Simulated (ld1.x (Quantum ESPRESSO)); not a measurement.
# An RRKJ potential for La, from input to tests, part 2 of 2

Do these settings give a usable potential? It is generated, then checked for transferability, scattering, ghosts and hardness.

ld1.x (Quantum ESPRESSO) 7.5; PBE, scalar-relativistic. Step numbers count through all parts.

## (3) Configuration tests

La.test.in

```
 &input
   title='La', zed=57., rel=1, dft='PBE', iswitch=2,
   config='[Xe] 4f0 5d1 6s2 6p0'
 /
 &test
   file_pseudo='La.UPF', nconf=8,
   configts(1)='4d10 4f0 5s2 5p6 5d1 6s2 6p0',
   configts(2)='4d10 4f0 5s2 5p6 5d1 6s1 6p0',
   configts(3)='4d10 4f0 5s2 5p6 5d1 6s0 6p0',
   configts(4)='4d10 4f0 5s2 5p6 5d0 6s0 6p0',
   configts(5)='4d10 4f0 5s2 5p6 5d1 6s0 6p1',
   configts(6)='4d10 4f0 5s2 5p6 5d1 6s1 6p1',
   configts(7)='4d10 4f0 5s2 5p6 5d0 6s2 6p0',
   configts(8)='4d10 4f0 5s2 5p5 5d1 6s2 6p0'
 /
```

Started as:

```bash
$ ld1.x < La.test.in > La.test.out
```

La.test.out, the pseudopotential blocks, each with the warnings that came before it:

```text
     Warning: n=2, l=1 expected 0 nodes, found 1
     Warning: n=3, l=2 expected 0 nodes, found 1
     ---------------------- Testing the pseudopotential ----------------------

     La
     scalar relativistic calculation

     atomic number is 57.00   valence charge is 21.00
     dft =PBE   lsd =0 sic =0 latt =0  beta=0.20 tr2=1.0E-14
     mesh =1253 r(mesh) = 100.17801 xmin = -7.00 dx = 0.01250

     n l     nl             e AE (Ry)        e PS (Ry)    De AE-PS (Ry)
     3 2     4D   1(10.00)       -7.63273       -7.63273       -0.00000
     4 3     4F   1( 0.00)       -0.31936       -0.31936       -0.00000
     1 0     5S   1( 2.00)       -2.86085       -2.86084       -0.00000
     2 1     5P   1( 6.00)       -1.64638       -1.64638       -0.00000
     4 2     5D   1( 1.00)       -0.22713       -0.11830       -0.10883  !
     2 0     6S   1( 2.00)       -0.27043       -0.26476       -0.00567  !
     3 1     6P   1( 0.00)       -0.09935       -0.09985        0.00050

     eps = 3.5E-15  iter = 24

     Etot =  -16986.577802 Ry,   -8493.288901 Ha, -231114.164785 eV
     Etotps =  -405.462067 Ry,    -202.731034 Ha,   -5516.592463 eV

     Ekin =     200.091051 Ry,     100.045526 Ha,    2722.377443 eV
     Encl =    -852.437697 Ry,    -426.218848 Ha,  -11598.005710 eV
     Ehrt =     282.478185 Ry,     141.239092 Ha,    3843.311494 eV
     Ecxc =     -76.229067 Ry,     -38.114533 Ha,   -1037.149286 eV
     (Ecc =     -35.818368 Ry,     -17.909184 Ha,    -487.333726 eV)
     Epseu=      40.635460 Ry,      20.317730 Ha,     552.873596 eV

     ---------------------- End of pseudopotential test ----------------------

     ---------------------- Testing the pseudopotential ----------------------

     La
     [...]
     n l     nl             e AE (Ry)        e PS (Ry)    De AE-PS (Ry)
     3 2     4D   1(10.00)       -8.06279       -8.04834       -0.01445  !
     4 3     4F   1( 0.00)       -0.74720       -0.73214       -0.01506  !
     1 0     5S   1( 2.00)       -3.28849       -3.27259       -0.01590  !
     2 1     5P   1( 6.00)       -2.07272       -2.05708       -0.01564  !
     4 2     5D   1( 1.00)       -0.62537       -0.49094       -0.13444  !
     2 0     6S   1( 1.00)       -0.61322       -0.61484        0.00162
     3 1     6P   1( 0.00)       -0.39689       -0.41205        0.01516  !

     eps = 7.9E-15  iter = 17

     Etot =  -16986.139335 Ry,   -8493.069668 Ha, -231108.199143 eV
     Etotps =  -405.026720 Ry,    -202.513360 Ha,   -5510.669259 eV
     dEtot_ae =       0.438467 Ry
     dEtot_ps =       0.435348 Ry,   Delta E=       0.003119 Ry

     [...]
     ---------------------- End of pseudopotential test ----------------------

     ---------------------- Testing the pseudopotential ----------------------

     La
     [...]
     n l     nl             e AE (Ry)        e PS (Ry)    De AE-PS (Ry)
     3 2     4D   1(10.00)       -8.56757       -8.53904       -0.02853  !
     4 3     4F   1( 0.00)       -1.24715       -1.21762       -0.02953  !
     1 0     5S   1( 2.00)       -3.78679       -3.75607       -0.03072  !
     2 1     5P   1( 6.00)       -2.56638       -2.53744       -0.02895  !
     4 2     5D   1( 1.00)       -1.08028       -0.92164       -0.15865  !
     2 0     6S   1( 0.00)       -0.99383       -1.00791        0.01408  !
     3 1     6P   1( 0.00)       -0.73101       -0.77080        0.03979  !

     eps = 4.8E-15  iter = 19

     Etot =  -16985.339045 Ry,   -8492.669523 Ha, -231097.310637 eV
     Etotps =  -404.218193 Ry,    -202.109097 Ha,   -5499.668690 eV
     dEtot_ae =       1.238757 Ry
     dEtot_ps =       1.243874 Ry,   Delta E=      -0.005117 Ry

     [...]
     ---------------------- End of pseudopotential test ----------------------

     Warning: n=3, l=1 expected 1 nodes, found 2
     ---------------------- Testing the pseudopotential ----------------------

     La
     [...]
     n l     nl             e AE (Ry)        e PS (Ry)    De AE-PS (Ry)
     3 2     4D   1(10.00)       -9.34484       -9.21288       -0.13196  !
     4 3     4F   1( 0.00)       -2.00708       -1.88195       -0.12513  !
     1 0     5S   1( 2.00)       -4.53228       -4.41708       -0.11520  !
     2 1     5P   1( 6.00)       -3.28855       -3.18487       -0.10368  !
     4 2     5D   1( 0.00)       -1.71652       -1.47243       -0.24409  !
     2 0     6S   1( 0.00)       -1.49344       -1.48777       -0.00567  !
     3 1     6P   1( 0.00)       -1.16590       -1.26582        0.09992  !

     eps = 7.0E-15  iter = 16

     Etot =  -16983.946252 Ry,   -8491.973126 Ha, -231078.360722 eV
     Etotps =  -403.026815 Ry,    -201.513408 Ha,   -5483.459168 eV
     dEtot_ae =       2.631550 Ry
     dEtot_ps =       2.435252 Ry,   Delta E=       0.196298 Ry

     [...]
     ---------------------- End of pseudopotential test ----------------------

     ---------------------- Testing the pseudopotential ----------------------

     La
     [...]
     n l     nl             e AE (Ry)        e PS (Ry)    De AE-PS (Ry)
     3 2     4D   1(10.00)       -8.14175       -8.11122       -0.03053  !
     4 3     4F   1( 0.00)       -0.82453       -0.79400       -0.03053  !
     1 0     5S   1( 2.00)       -3.36611       -3.33541       -0.03070  !
     2 1     5P   1( 6.00)       -2.14815       -2.11872       -0.02943  !
     4 2     5D   1( 1.00)       -0.68517       -0.53505       -0.15013  !
     2 0     6S   1( 0.00)       -0.65553       -0.64918       -0.00635  !
     3 1     6P   1( 1.00)       -0.43720       -0.44113        0.00393

     eps = 6.0E-15  iter = 18

     Etot =  -16985.921871 Ry,   -8492.960935 Ha, -231105.240383 eV
     Etotps =  -404.821252 Ry,    -202.410626 Ha,   -5507.873726 eV
     dEtot_ae =       0.655931 Ry
     dEtot_ps =       0.640815 Ry,   Delta E=       0.015116 Ry

     [...]
     ---------------------- End of pseudopotential test ----------------------

     ---------------------- Testing the pseudopotential ----------------------

     La
     [...]
     n l     nl             e AE (Ry)        e PS (Ry)    De AE-PS (Ry)
     3 2     4D   1(10.00)       -7.71499       -7.69916       -0.01583  !
     4 3     4F   1( 0.00)       -0.40037       -0.38481       -0.01556  !
     1 0     5S   1( 2.00)       -2.94238       -2.92691       -0.01547  !
     2 1     5P   1( 6.00)       -1.72656       -1.71167       -0.01489  !
     4 2     5D   1( 1.00)       -0.29108       -0.16473       -0.12634  !
     2 0     6S   1( 1.00)       -0.31471       -0.30281       -0.01190  !
     3 1     6P   1( 1.00)       -0.13640       -0.12896       -0.00745  !

     eps = 7.8E-15  iter = 22

     Etot =  -16986.403075 Ry,   -8493.201538 Ha, -231111.787503 eV
     Etotps =  -405.292616 Ry,    -202.646308 Ha,   -5514.286962 eV
     dEtot_ae =       0.174727 Ry
     dEtot_ps =       0.169451 Ry,   Delta E=       0.005276 Ry

     [...]
     ---------------------- End of pseudopotential test ----------------------

     ---------------------- Testing the pseudopotential ----------------------

     La
     [...]
     n l     nl             e AE (Ry)        e PS (Ry)    De AE-PS (Ry)
     3 2     4D   1(10.00)       -8.23665       -8.13468       -0.10197  !
     4 3     4F   1( 0.00)       -0.91305       -0.81808       -0.09497  !
     1 0     5S   1( 2.00)       -3.44906       -3.36039       -0.08867  !
     2 1     5P   1( 6.00)       -2.21982       -2.13913       -0.08068  !
     4 2     5D   1( 0.00)       -0.72995       -0.53840       -0.19156  !
     2 0     6S   1( 2.00)       -0.68019       -0.64755       -0.03264  !
     3 1     6P   1( 0.00)       -0.44613       -0.43458       -0.01155  !

     eps = 5.8E-15  iter = 22

     Etot =  -16986.108531 Ry,   -8493.054265 Ha, -231107.780025 eV
     Etotps =  -405.143492 Ry,    -202.571746 Ha,   -5512.258023 eV
     dEtot_ae =       0.469271 Ry
     dEtot_ps =       0.318575 Ry,   Delta E=       0.150696 Ry

     [...]
     ---------------------- End of pseudopotential test ----------------------

     ---------------------- Testing the pseudopotential ----------------------

     La
     [...]
     n l     nl             e AE (Ry)        e PS (Ry)    De AE-PS (Ry)
     3 2     4D   1(10.00)       -8.43905       -8.43618       -0.00287
     4 3     4F   1( 0.00)       -1.08828       -1.07745       -0.01083  !
     1 0     5S   1( 2.00)       -3.58779       -3.57374       -0.01405  !
     2 1     5P   1( 5.00)       -2.33905       -2.32678       -0.01227  !
     4 2     5D   1( 1.00)       -0.80178       -0.61633       -0.18545  !
     2 0     6S   1( 2.00)       -0.70962       -0.68892       -0.02071  !
     3 1     6P   1( 0.00)       -0.46123       -0.46123        0.00000

     eps = 8.4E-15  iter = 18

     Etot =  -16984.595436 Ry,   -8492.297718 Ha, -231087.193318 eV
     Etotps =  -403.486560 Ry,    -201.743280 Ha,   -5489.714316 eV
     dEtot_ae =       1.982366 Ry
     dEtot_ps =       1.975507 Ry,   Delta E=       0.006859 Ry

     [...]
     ---------------------- End of pseudopotential test ----------------------
```

Energies count from the reference configuration 4d10 4f0 5s2 5p6 5d1 6s2 6p0; the error is all-electron less pseudo. A star marks tests that logged a warning.

| valence configuration | charge | ΔE all-electron (eV) | error AE − PS (meV) |
| --- | --- | --- | --- |
| 4d10 4f0 5s2 5p6 5d1 6s1 6p0 | +1 | 5.966 | +42 |
| 4d10 4f0 5s2 5p6 5d1 6s0 6p0 | +2 | 16.854 | -70 |
| 4d10 4f0 5s2 5p6 5d0 6s0 6p0 * | +3 | 35.804 | +2671 |
| 4d10 4f0 5s2 5p6 5d1 6s0 6p1 | +1 | 8.924 | +206 |
| 4d10 4f0 5s2 5p6 5d1 6s1 6p1 | 0 | 2.377 | +72 |
| 4d10 4f0 5s2 5p6 5d0 6s2 6p0 | +1 | 6.385 | +2050 |
| 4d10 4f0 5s2 5p5 5d1 6s2 6p0 | +1 | 26.971 | +93 |

## (4) Scattering by logarithmic derivatives

Taken from the files of the generation run. The phase is arctan(r·u′/u) with u = r·R, unwrapped, with energies in Ry. A pole is an energy at which the radial function vanishes at the test radius. The pseudo phase is shifted by a multiple of π to meet the all-electron one at the reference energy. Levels narrower than the energy grid can be missing from the poles. Where the grid stepped over a known ghost or core level, its pole and its step of π were put in at the level's energy. The last column is the largest difference on the grid between −1 and +1 Ry.

| channel | radius (bohr) | reference (Ry) | poles AE | poles PS | window around the reference with phases within 0.05 rad (Ry) | largest difference near zero (rad) |
| --- | --- | --- | --- | --- | --- | --- |
| s | 3.36 | -2.86 | -2.82, 1.82 | -2.82, 1.95 | below -0.3 | 0.100 |
| p | 3.36 | -1.65 | -1.53, 2.83 | -4.63, -1.53, 2.75 | -4.6 to 4.7 | 0.042 |
| d | 3.36 | -7.63 | 0.32, 4.64 | 0.70 | below -0.8 | 0.867 |
| f | 3.36 | -0.32 | -0.28, 2.57 | -0.28, 2.93 | below 0.7 | 0.075 |

Phases (rad) along the scan:

| E (Ry) | d AE | d PS | p AE | p PS |
| --- | --- | --- | --- | --- |
| -10.00 | 1.476 | 1.476 | 1.474 | 4.615 |
| -9.52 | 1.473 | 1.473 | 1.471 | 4.613 |
| -9.04 | 1.471 | 1.471 | 1.468 | 4.610 |
| -8.56 | 1.468 | 1.468 | 1.465 | 4.607 |
| -8.08 | 1.465 | 1.465 | 1.462 | 4.604 |
| -7.60 | 1.462 | 1.462 | 1.458 | 4.600 |
| -7.12 | 1.458 | 1.458 | 1.454 | 4.596 |
| -6.64 | 1.454 | 1.454 | 1.449 | 4.591 |
| -6.16 | 1.449 | 1.449 | 1.444 | 4.586 |
| -5.68 | 1.444 | 1.444 | 1.438 | 4.580 |
| -5.20 | 1.437 | 1.437 | 1.431 | 4.573 |
| -4.72 | 1.430 | 1.430 | 1.423 | 4.564 |
| -4.24 | 1.422 | 1.422 | 1.413 | 1.413 |
| -3.76 | 1.412 | 1.412 | 1.400 | 1.400 |
| -3.28 | 1.400 | 1.400 | 1.382 | 1.382 |
| -2.80 | 1.383 | 1.384 | 1.356 | 1.356 |
| -2.32 | 1.362 | 1.362 | 1.304 | 1.304 |
| -1.84 | 1.329 | 1.331 | 0.952 | 0.952 |
| -1.36 | 1.272 | 1.279 | -1.688 | -1.688 |
| -0.88 | 1.136 | 1.170 | -1.806 | -1.806 |
| -0.40 | 0.245 | 0.747 | -1.912 | -1.913 |
| 0.08 | -1.431 | -1.094 | -2.124 | -2.130 |
| 0.56 | -1.654 | -1.521 | -2.881 | -2.918 |
| 1.04 | -1.781 | -1.657 | -4.123 | -4.147 |
| 1.52 | -1.965 | -1.764 | -4.476 | -4.487 |
| 2.00 | -2.570 | -1.933 | -4.605 | -4.613 |
| 2.48 | -4.030 | -2.493 | -4.676 | -4.683 |
| 2.96 | -4.445 | -4.012 | -4.725 | -4.733 |
| 3.44 | -4.579 | -4.443 | -4.768 | -4.778 |
| 3.92 | -4.648 | -4.576 | -4.812 | -4.828 |
| 4.40 | -4.694 | -4.644 | -4.871 | -4.900 |
| 4.88 | -4.730 | -4.689 | -4.971 | -5.046 |

## (5) Cutoff and ghost test in a Bessel basis

This step uses the generator's waves and projectors in a separate script. Basis: spherical Bessel functions vanishing at 20 bohr, q² up to the cutoff; potential fixed at the reference.

All-electron valence levels (Ry): 5s -2.8609, 6s -0.2704, 5p -1.6464, 6p -0.0993, 4d -7.6327, 5d -0.2271, 4f -0.3194. The lowest levels of each channel (Ry) by cutoff; the last column sums, over occupied levels, occupation times the distance from the level at 400 Ry. A positive value at high cutoff is not a bound level.

| cutoff (Ry) | s #1 | s #2 | s #3 | p #1 | p #2 | p #3 | d #1 | d #2 | f #1 | Σ f·Δε (mRy) |
| --- | --- | --- | --- | --- | --- | --- | --- | --- | --- | --- |
| 8 | -2.9492 | -0.3386 | -0.0129 | -1.6331 | -0.0983 | 0.0448 | -0.5429 | 0.0263 | 0.0887 | 71447.5 |
| 15 | -3.0185 | -2.0723 | -0.2436 | -1.6464 | -0.1006 | 0.0440 | -1.4140 | 0.0066 | 0.0887 | 62670.6 |
| 21 | -8.6304 | -2.8600 | -0.2642 | -1.6464 | -0.1007 | 0.0440 | -2.6356 | -0.0140 | 0.0887 | 50079.2 |
| 35 | -16.0867 | -2.8608 | -0.2644 | -1.6464 | -0.1091 | 0.0358 | -4.7624 | -0.0461 | 0.0886 | 28776.9 |
| 45 | -17.7664 | -2.8608 | -0.2645 | -2.4595 | -1.6464 | -0.0993 | -5.9161 | -0.0689 | 0.0879 | 17217.3 |
| 60 | -18.3442 | -2.8609 | -0.2647 | -4.0957 | -1.6464 | -0.0997 | -7.0497 | -0.1012 | -0.1172 | 5847.8 |
| 80 | -18.3897 | -2.8609 | -0.2648 | -4.5984 | -1.6464 | -0.0998 | -7.5170 | -0.1158 | -0.2975 | 1160.1 |
| 110 | -18.3918 | -2.8609 | -0.2648 | -4.6283 | -1.6464 | -0.0998 | -7.6302 | -0.1182 | -0.3190 | 25.9 |
| 120 | -18.3930 | -2.8609 | -0.2648 | -4.6284 | -1.6464 | -0.0998 | -7.6323 | -0.1183 | -0.3192 | 4.6 |
| 140 | -18.3944 | -2.8609 | -0.2648 | -4.6294 | -1.6464 | -0.0998 | -7.6327 | -0.1183 | -0.3192 | 1.3 |
| 160 | -18.3947 | -2.8609 | -0.2648 | -4.6305 | -1.6464 | -0.0998 | -7.6327 | -0.1183 | -0.3193 | 0.6 |
| 200 | -18.3948 | -2.8609 | -0.2648 | -4.6308 | -1.6464 | -0.0998 | -7.6328 | -0.1183 | -0.3194 | 0.1 |
| 400 | -18.3948 | -2.8609 | -0.2648 | -4.6308 | -1.6464 | -0.0998 | -7.6328 | -0.1183 | -0.3194 | 0.0 |

The sum stays within 10 mRy from 120 Ry and within 1 mRy from 160 Ry. The sum leaves out empty levels, which can need more. Ghost test: ghost states, bound below the all-electron valence or empty levels of the same l: s at -250.3 eV, p at -63.0 eV.

## (6) Results

This closing draws on all 2 parts.

```
                                                quantity                                                                        value
               cutoffs for 10 and 1 mRy, occupied levels                                                            120 Ry and 160 Ry
                                            bound ghosts                                              s at -250.27 eV, p at -63.01 eV
                       largest miss of a reference level                                                                1481 meV (5d)
                            largest test error (AE − PS)  +2671 meV, for 4d10 4f0 5s2 5p6 5d0 6s0 6p0 (one of 2 tests with a warning)
largest phase difference near zero energy, channels read                                                                    0.867 rad
```

It has a bound ghost (s, p), a state that the atom doesn't have, and that rules the file out. Already in the reference configuration the 5d level is off by 1481 meV; it has no partial wave or projector of its own. By total energies transferability is poor: the largest error is 2671 meV on 35.8 eV, for 4d10 4f0 5s2 5p6 5d0 6s0 6p0. By its cutoff, 120 Ry for the looser tolerance, it is hard. The slowest occupied level is 4d: taken alone it needs 120 Ry to come within 1 mRy, against 90 Ry for 5d. Of the channels read, d scatters worst near zero energy, by up to 0.87 rad. The pseudo curves have a pole with no partner nearby in the atom's: p at -4.63 Ry. These are tests on the free atom; a crystal test is still owed.

Cost: the calculation behind this took 2.1 s on one thread of Arm Neoverse V1. The machine was shared with other jobs, which can slow a run.
